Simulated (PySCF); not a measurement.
# C2H5GeN (SMILES C1=[N][GeH2][CH2]1): levels of theory compared

Wanted: a comparison of 5 runs (r2SCAN/3-21G, B3LYP/6-31G*, MP2/def2-TZVP, CCSD/STO-3G) of C2H5GeN. 

The calculation is run with PySCF 2.14.0.

## 1. The structure to begin with

The species is C2H5GeN (9 atoms), meant as a singlet with charge 0. As SMILES, `C1=[N][GeH2][CH2]1`. The coordinates come from a PBE0-D4/def2-TZVP relaxation.

Bond lengths: C1–N2 1.278 Å, N2–Ge3 1.910 Å, C1–C4 1.512 Å, Ge3–C4 1.983 Å, C1–H5 1.098 Å, Ge3–H6 1.538 Å, Ge3–H7 1.538 Å, C4–H8 1.092 Å, C4–H9 1.092 Å. Some angles: C1–N2–Ge3 89.9°, N2–C1–C4 114.8°, N2–Ge3–C4 74.4°, C1–C4–Ge3 80.9°, N2–C1–H5 121.7°, C4–C1–H5 123.5°, N2–Ge3–H6 115.0°, N2–Ge3–H7 115.0°, C4–Ge3–H6 118.6°, C4–Ge3–H7 118.6°.

## 2. Energy and gradient at r2SCAN/3-21G (run 1)

The input, job.py:

```python
import pyscf.grad
from pyscf import gto, dft

molecule = gto.M(
    atom='''
C       -0.186800      -0.549700      -1.075100
N        1.035900      -0.182500      -1.141500
Ge       0.903900       0.560600       0.613000
C       -0.885400      -0.197100       0.218500
H       -0.675600      -1.079500      -1.903400
H        1.056500       2.089100       0.684100
H        1.776000      -0.127000       1.676700
H       -1.720500       0.497400       0.107000
H       -1.215600      -1.057700       0.803700
''',
    basis='3-21g',
    max_memory=1860,
    verbose=4,
)

mf = dft.RKS(molecule, xc='r2scan')
mf.conv_tol = 1e-10
mf.grids.level = 5
mf.kernel()
if not mf.converged:
    mf = mf.newton().run(mf.mo_coeff, mf.mo_occ)

e_final = mf.e_tot
print('E = %.10f Eh' % e_final)
grad = mf.Gradients().kernel()
dip = mf.dip_moment()
pop, q = mf.mulliken_pop()
```

Run with:

```
$ OMP_NUM_THREADS=1 python job.py
```

Output:

```text
PySCF version 2.14.0

[... 80 lines left out ...]
converged SCF energy = -2199.96255673134
[... 13 lines left out ...]
Dipole moment(X, Y, Z, Debye): -1.73988,  0.28426,  1.89520
[... 69 lines left out ...]
charge of    8H =      0.25045
```

Run time: 42 s. Hardware: 1 thread of Intel Xeon at 2.50GHz (Skylake/Cascade Lake), shared host; peak memory 0.6 GiB.

## 3. Energy and gradient at B3LYP/6-31G(d) (spherical functions) (run 2)

The input, calc.py:

```python
from pyscf import gto, dft

molecule = gto.M(
    atom='''
C   -0.186800  -0.549700  -1.075100
N    1.035900  -0.182500  -1.141500
Ge   0.903900   0.560600   0.613000
C   -0.885400  -0.197100   0.218500
H   -0.675600  -1.079500  -1.903400
H    1.056500   2.089100   0.684100
H    1.776000  -0.127000   1.676700
H   -1.720500   0.497400   0.107000
H   -1.215600  -1.057700   0.803700
''',
    max_memory=1860,
    basis='6-31g*',
    spin=0,
    verbose=3,
)

mf = dft.RKS(molecule, xc='b3lyp')
mf.grids.level = 5
mf.conv_tol = 1e-10
mf.kernel()
if not mf.converged:
    mf = mf.newton().run(mf.mo_coeff, mf.mo_occ)

e_final = mf.e_tot
print('Final energy', e_final)
grad = mf.nuc_grad_method().kernel()
dip = mf.dip_moment()
pop, q = mf.mulliken_pop()
```

Run with:

```
$ OMP_NUM_THREADS=1 python calc.py
```

Output:

```text
converged SCF energy = -2210.67697594871
Final energy -2210.6769759487074
[... 8 lines left out ...]
Dipole moment(X, Y, Z, Debye): -1.81831,  0.14791,  1.64770
[... 94 lines left out ...]
charge of    8H =      0.16994
```

Wall time 73 s (1 thread of Intel Xeon at 2.50GHz (Skylake/Cascade Lake), shared host); peak memory 0.82 GiB.

Run 3 isn't shown in full; the table further down has it.

## 4. Energy and gradient at MP2/def2-TZVP (run 4)

The input, run.py:

```python
from pyscf import gto, scf, mp

molecule = gto.M(
    atom='''
C   -0.186800  -0.549700  -1.075100
N    1.035900  -0.182500  -1.141500
Ge   0.903900   0.560600   0.613000
C   -0.885400  -0.197100   0.218500
H   -0.675600  -1.079500  -1.903400
H    1.056500   2.089100   0.684100
H    1.776000  -0.127000   1.676700
H   -1.720500   0.497400   0.107000
H   -1.215600  -1.057700   0.803700
''',
    verbose=3,
    spin=0,
    basis='def2-tzvp',
    charge=0,
    max_memory=1860,
)

mf = scf.RHF(molecule)
mf.conv_tol = 1e-10
mf.kernel()
if not mf.converged:
    mf = mf.newton().run(mf.mo_coeff, mf.mo_occ)

pt = mp.MP2(mf, frozen=12).run()
etot = pt.e_tot
print('E = %.10f Eh' % etot)
grad = pt.nuc_grad_method().kernel()
mf.analyze()
```

Run with:

```
$ OMP_NUM_THREADS=1 python run.py
```

Output:

```text
converged SCF energy = -2208.46272340646
[... 37 lines left out ...]
MO #26  energy= -0.41946780943521  occ= 2
[... 28 lines left out ...]
MO #55  energy= 0.637979691857761  occ= 0
[... 28 lines left out ...]
MO #84  energy= 1.50402441458507   occ= 0
[... 28 lines left out ...]
MO #113 energy= 2.72162019530273   occ= 0
[... 28 lines left out ...]
MO #142 energy= 3.895853866388     occ= 0
[... 28 lines left out ...]
MO #171 energy= 33.3363048167189   occ= 0
[... 10 lines left out ...]
Dipole moment(X, Y, Z, Debye): -1.86349,  0.24442,  1.89582
```

It took 4.5 min on 1 thread of Intel Xeon at 2.50GHz (Skylake/Cascade Lake), shared host; peak memory 1.9 GiB.

## 5. The energy at CCSD/STO-3G (run 5)

The input, calc.py:

```python
from pyscf import gto, scf, cc

mol = gto.M(
    atom='''
C   -0.186800  -0.549700  -1.075100
N    1.035900  -0.182500  -1.141500
Ge   0.903900   0.560600   0.613000
C   -0.885400  -0.197100   0.218500
H   -0.675600  -1.079500  -1.903400
H    1.056500   2.089100   0.684100
H    1.776000  -0.127000   1.676700
H   -1.720500   0.497400   0.107000
H   -1.215600  -1.057700   0.803700
''',
    max_memory=1860,
    charge=0,
    verbose=3,
    basis='sto-3g',
)

myscf = scf.RHF(mol)
myscf.conv_tol = 1e-10
myscf.kernel()
if not myscf.converged:
    myscf = myscf.newton().run(myscf.mo_coeff, myscf.mo_occ)

mycc = cc.CCSD(myscf, frozen=12)
mycc.kernel()
e_tot = mycc.e_tot
print('E(%s) = %.9f' % ('CCSD', e_tot))
myscf.analyze()
```

Run with:

```
$ OMP_NUM_THREADS=1 python calc.py
```

Output:

```text
converged SCF energy = -2183.17875978495
E(CCSD) = -2183.444387026951  E_corr = -0.2656272419968973
E(CCSD) = -2183.444387027
**** MO energy ****
MO #1   energy= -400.58028570541   occ= 2
MO #2   energy= -50.4231061963411  occ= 2
MO #3   energy= -45.4874611756664  occ= 2
MO #4   energy= -45.486472455962   occ= 2
MO #5   energy= -45.4864592346383  occ= 2
MO #6   energy= -15.2690458813857  occ= 2
MO #7   energy= -11.0469349019129  occ= 2
MO #8   energy= -11.0063963536517  occ= 2
MO #9   energy= -6.50644468320644  occ= 2
MO #10  energy= -4.54864297520036  occ= 2
MO #11  energy= -4.54699475639698  occ= 2
MO #12  energy= -4.54689804470028  occ= 2
MO #13  energy= -1.15209301222976  occ= 2
MO #14  energy= -0.900211490973019 occ= 2
MO #15  energy= -0.721968408206337 occ= 2
MO #16  energy= -0.689691372012278 occ= 2
MO #17  energy= -0.689404007929654 occ= 2
MO #18  energy= -0.686487250522209 occ= 2
MO #19  energy= -0.685314707390155 occ= 2
MO #20  energy= -0.68113607646125  occ= 2
MO #21  energy= -0.607796976385797 occ= 2
MO #22  energy= -0.564949957934507 occ= 2
MO #23  energy= -0.551824313972306 occ= 2
MO #24  energy= -0.454217661907574 occ= 2
MO #25  energy= -0.434761179751626 occ= 2
MO #26  energy= -0.353300000185601 occ= 2
MO #27  energy= -0.338829784003832 occ= 2
MO #28  energy= -0.288792896297932 occ= 2
MO #29  energy= 0.314964294097773  occ= 0
MO #30  energy= 0.351135877485208  occ= 0
MO #31  energy= 0.427693692872042  occ= 0
MO #32  energy= 0.513319668416913  occ= 0
MO #33  energy= 0.54441263325881   occ= 0
MO #34  energy= 0.677998564891795  occ= 0
MO #35  energy= 0.720430526642176  occ= 0
MO #36  energy= 0.761676872291904  occ= 0
MO #37  energy= 0.824322732603262  occ= 0
MO #38  energy= 0.991279109644643  occ= 0
 ** Mulliken atomic charges  **
charge of    0C =      0.02607
charge of    1N =     -0.29577
charge of    2Ge =      0.60464
charge of    3C =     -0.20857
charge of    4H =      0.01819
charge of    5H =     -0.10373
charge of    6H =     -0.10374
charge of    7H =      0.03146
charge of    8H =      0.03146
Dipole moment(X, Y, Z, Debye): -0.87735,  0.65805,  2.10453
```

It took 2.9 s on 1 thread of Intel Xeon at 2.50GHz (Skylake/Cascade Lake), shared host; peak memory 0.12 GiB.

## 6. All runs side by side

| run | level | Cartesian functions | integration grid | energy (Eh) | dipole moment (D) of the reference | HOMO energy (eV) | LUMO energy (eV) | wall time |
| --- | --- | --- | --- | --- | --- | --- | --- | --- |
| 1 | r2SCAN/3-21G | no | 5 | -2199.962557 | 2.59 | -5.31 | -0.78 | 42 s |
| 2 | B3LYP/6-31G* (spherical functions) | no | 5 | -2210.676976 | 2.46 | -6.51 | -0.12 | 73 s |
| 3 | B3LYP/6-31G* (Cartesian functions) | yes | 5 | -2210.685268 | 2.46 | -6.53 | -0.13 | 66 s |
| 4 | MP2/def2-TZVP | no | – | -2209.228288 | 2.67 | -10.34 | 3.04 | 4.5 min |
| 5 | CCSD/STO-3G | no | – | -2183.444387 | 2.37 | -7.86 | 8.57 | 2.9 s |

## 7. What came out

| quantity | value |
| --- | --- |
| run 5: total energy | -2183.44439 Eh |
| run 5: dipole moment (Hartree–Fock density) | 2.37 D |
| run 5: HOMO energy (Hartree–Fock orbitals) | -7.86 eV |
| run 5: LUMO energy (Hartree–Fock orbitals) | 8.57 eV |
| run 5: HOMO–LUMO gap (Hartree–Fock orbitals) | 16.43 eV |
| run 5: correlation energy (12 core orbitals frozen) | -265.6 mEh |
| run 5: T1 diagnostic | 0.006 |

**Reading.** Over runs 1, 2, 3 the dipole moment (its size) runs from 2.46 D (B3LYP/6-31G*) to 2.59 D (r2SCAN/3-21G). The two ends differ in method and basis. Over runs 1, 2, 3 the HOMO–LUMO gap runs from 4.52 eV (r2SCAN/3-21G) to 6.40 eV (B3LYP/6-31G*). Totals of different functionals can't be ranked against each other. In run 5 the basis is minimal, so the values are rough. All runs together took 7.6 min, the longest 4.5 min.
